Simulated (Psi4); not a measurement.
# UCAM-B3LYP/def2-SVP (core potential, sweep point 2) run of InNH3O (SMILES [NH2][In][OH])

Aim: the vertical electron affinity of InNH3O at UCAM-B3LYP/def2-SVP (core potential, sweep point 2), from 2 runs. 

The calculation is run with Psi4 1.11.

## 1. The molecule

InNH3O: 6 atoms, total charge 0, spin state doublet. SMILES: `[NH2][In][OH]`. The coordinates come from a PBE0-D4/def2-TZVP relaxation. This is one conformer, not always the lowest.

Bond lengths: N1–In2 2.069 Å, In2–O3 2.009 Å, N1–H4 1.014 Å, N1–H5 1.016 Å, O3–H6 0.960 Å. Angles: N1–In2–O3 111.2°, In2–N1–H4 113.5°, In2–N1–H5 111.0°, In2–O3–H6 114.3°, H4–N1–H5 107.4°.

## 2. The energy at UCAM-B3LYP/def2-SVP (core potential, sweep point 2)

calc.inp

```
memory 1600 mb

molecule {
  0 2
  N     -0.980400    -0.217800    -1.044400
  In     0.940900    -0.096700    -0.287400
  O      0.933000    -0.108100     1.721700
  H     -1.045000     0.034400    -2.024100
  H     -1.612200     0.391600    -0.531900
  H      1.805600    -0.067200     2.120000
  symmetry c1
}

set globals {
  basis def2-SVP
  reference uks
  puream true
  scf_type pk
  dft_radial_points 99
  dft_spherical_points 590
  maxiter 150
}

e = energy("cam-b3lyp")
```

The run is started by

```
psi4 calc.inp calc.out -n 1
```

calc.out:

```text
[...]
    !!!  WARNING: ECP capability is in beta. Please check occupations closely.  !!!
[...]
  Running in c1 symmetry.
[...]
  Nuclear repulsion =  118.833842462071871
[...]
  Multiplicity = 2
[...]
  Nalpha       = 20
  Nbeta        = 19
[...]
    Number of basis functions: 69
[...]
   @UKS iter   1:  -321.23164991298529   -1.09190e+00   1.49971e-02 ADIIS/DIIS
[...]
   @UKS iter  12:  -321.72053209169627   -3.31644e-08   4.53352e-07 DIIS
[...]
   @S^2 Observed:                7.585650611E-01
[...]
    Orbital Energies [Eh]
    ---------------------
    Alpha Occupied:
       1A    -19.173502     2A    -14.378716     3A     -4.736059
       4A     -3.144373     5A     -3.139370     6A     -3.135428
       7A     -1.008724     8A     -0.903715     9A     -0.825313
      10A     -0.825074    11A     -0.822934    12A     -0.817127
      13A     -0.812156    14A     -0.529971    15A     -0.516750
      16A     -0.442950    17A     -0.389662    18A     -0.350910
      19A     -0.323907    20A     -0.259747
    Alpha Virtual:
      21A      0.000328    22A      0.050993    23A      0.064483
      24A      0.142512    25A      0.178397    26A      0.196801
[...]
  @UKS Final Energy:  -321.72053209169627
   => Energetics <=
    Nuclear Repulsion Energy =            118.8338424620718712
    One-Electron Energy =                -752.1640469937465241
    Two-Electron Energy =                 335.7986016624442982
    DFT Exchange-Correlation Energy =     -24.1889292224658909
    Empirical Dispersion Energy =           0.0000000000000000
    VV10 Nonlocal Energy =                  0.0000000000000000
    Total Energy =                       -321.7205320916962705
[...]
 Multipole Moments:
 ------------------------------------------------------------------------------------
     Multipole            Electronic (a.u.)      Nuclear  (a.u.)        Total (a.u.)
 ------------------------------------------------------------------------------------
 L = 1.  Multiply by 2.5417464519 to convert [e a0] to [Debye]
 Dipole X            :         17.6867790          -17.1659234            0.5208557
 Dipole Y            :          0.4065447            0.0618684            0.4684131
 Dipole Z            :        -10.8284731           10.2217408           -0.6067323
 Magnitude           :                                                    0.9267284
[...]
```

It took 15 s on 1 thread of Intel Xeon Platinum 8488C (Sapphire Rapids), shared host; peak memory 0.82 GiB.

## 3. The singlet anion, same level

calc.in

```
memory 1600 mb

molecule m {
  -1 1
  N     -0.980400    -0.217800    -1.044400
  In     0.940900    -0.096700    -0.287400
  O      0.933000    -0.108100     1.721700
  H     -1.045000     0.034400    -2.024100
  H     -1.612200     0.391600    -0.531900
  H      1.805600    -0.067200     2.120000
  symmetry c1
}

set {
  reference            rks
  puream               true
  scf_type             pk
  dft_radial_points    99
  dft_spherical_points 590
}

energy('cam-b3lyp/def2-SVP')
print_variables()
```

The run is started by

```
psi4 -n 1 calc.in calc.out
```

calc.out:

```text
[...]
    !!!  WARNING: ECP capability is in beta. Please check occupations closely.  !!!
[...]
  Running in c1 symmetry.
[...]
  Nuclear repulsion =  118.833842462071871
[...]
  Multiplicity = 1
[...]
  Nalpha       = 20
  Nbeta        = 20
[...]
    Number of basis functions: 69
[...]
   @RKS iter   1:  -321.19553470816930   -1.05579e+00   1.61956e-02 ADIIS/DIIS
[...]
   @RKS iter   9:  -321.76357531532688   -1.10120e-07   9.34014e-07 DIIS
[...]
    Orbital Energies [Eh]
    ---------------------
    Doubly Occupied:
       1A    -18.943564     2A    -14.150746     3A     -4.478784
       4A     -2.887524     5A     -2.880316     6A     -2.879271
       7A     -0.783122     8A     -0.679200     9A     -0.568860
      10A     -0.568037    11A     -0.567166    12A     -0.561211
      13A     -0.560260    14A     -0.319039    15A     -0.296506
      16A     -0.215239    17A     -0.159932    18A     -0.133406
      19A     -0.104427    20A     -0.007896
[...]
  @RKS Final Energy:  -321.76357531532688
   => Energetics <=
    Nuclear Repulsion Energy =            118.8338424620718712
    One-Electron Energy =                -761.3219277658482724
    Two-Electron Energy =                 345.0716542556116906
    DFT Exchange-Correlation Energy =     -24.3471442671621432
    Empirical Dispersion Energy =           0.0000000000000000
    VV10 Nonlocal Energy =                  0.0000000000000000
    Total Energy =                       -321.7635753153268752
[...]
 Multipole Moments:
 ------------------------------------------------------------------------------------
     Multipole            Electronic (a.u.)      Nuclear  (a.u.)        Total (a.u.)
 ------------------------------------------------------------------------------------
 L = 1.  Multiply by 2.5417464519 to convert [e a0] to [Debye]
 Dipole X            :         17.0812594          -17.1659234           -0.0846640
 Dipole Y            :          0.4028556            0.0618684            0.4647240
 Dipole Z            :        -10.2543693           10.2217408           -0.0326285
 Magnitude           :                                                    0.4734987
[...]
```

It took 9 s on 1 thread of Intel Xeon Platinum 8488C (Sapphire Rapids), shared host; peak memory 0.81 GiB.

## 4. Summary of results

At UCAM-B3LYP/def2-SVP (core potential, sweep point 2):

| quantity | value |
| --- | --- |
| doublet InNH3O: total energy | -321.72053 Eh |
| doublet InNH3O: dipole moment | 2.36 D |
| doublet InNH3O: HOMO energy (highest over α and β) | -7.07 eV |
| doublet InNH3O: LUMO energy (lowest over α and β) | -2.17 eV |
| doublet InNH3O: ⟨S²⟩ | 0.759 |
| singlet anion: total energy | -321.76358 Eh |
| singlet anion: HOMO energy | -0.21 eV |
| singlet anion: LUMO energy | 5.46 eV |
| singlet anion: HOMO–LUMO gap (to an unbound level, set by the basis) | 5.68 eV |
| vertical electron affinity (to the singlet anion) | 1.171 eV |

In words: At fixed nuclei the extra electron is bound by 1.17 eV (27 kcal/mol). The basis has no diffuse functions, so the error can be as large as this value.
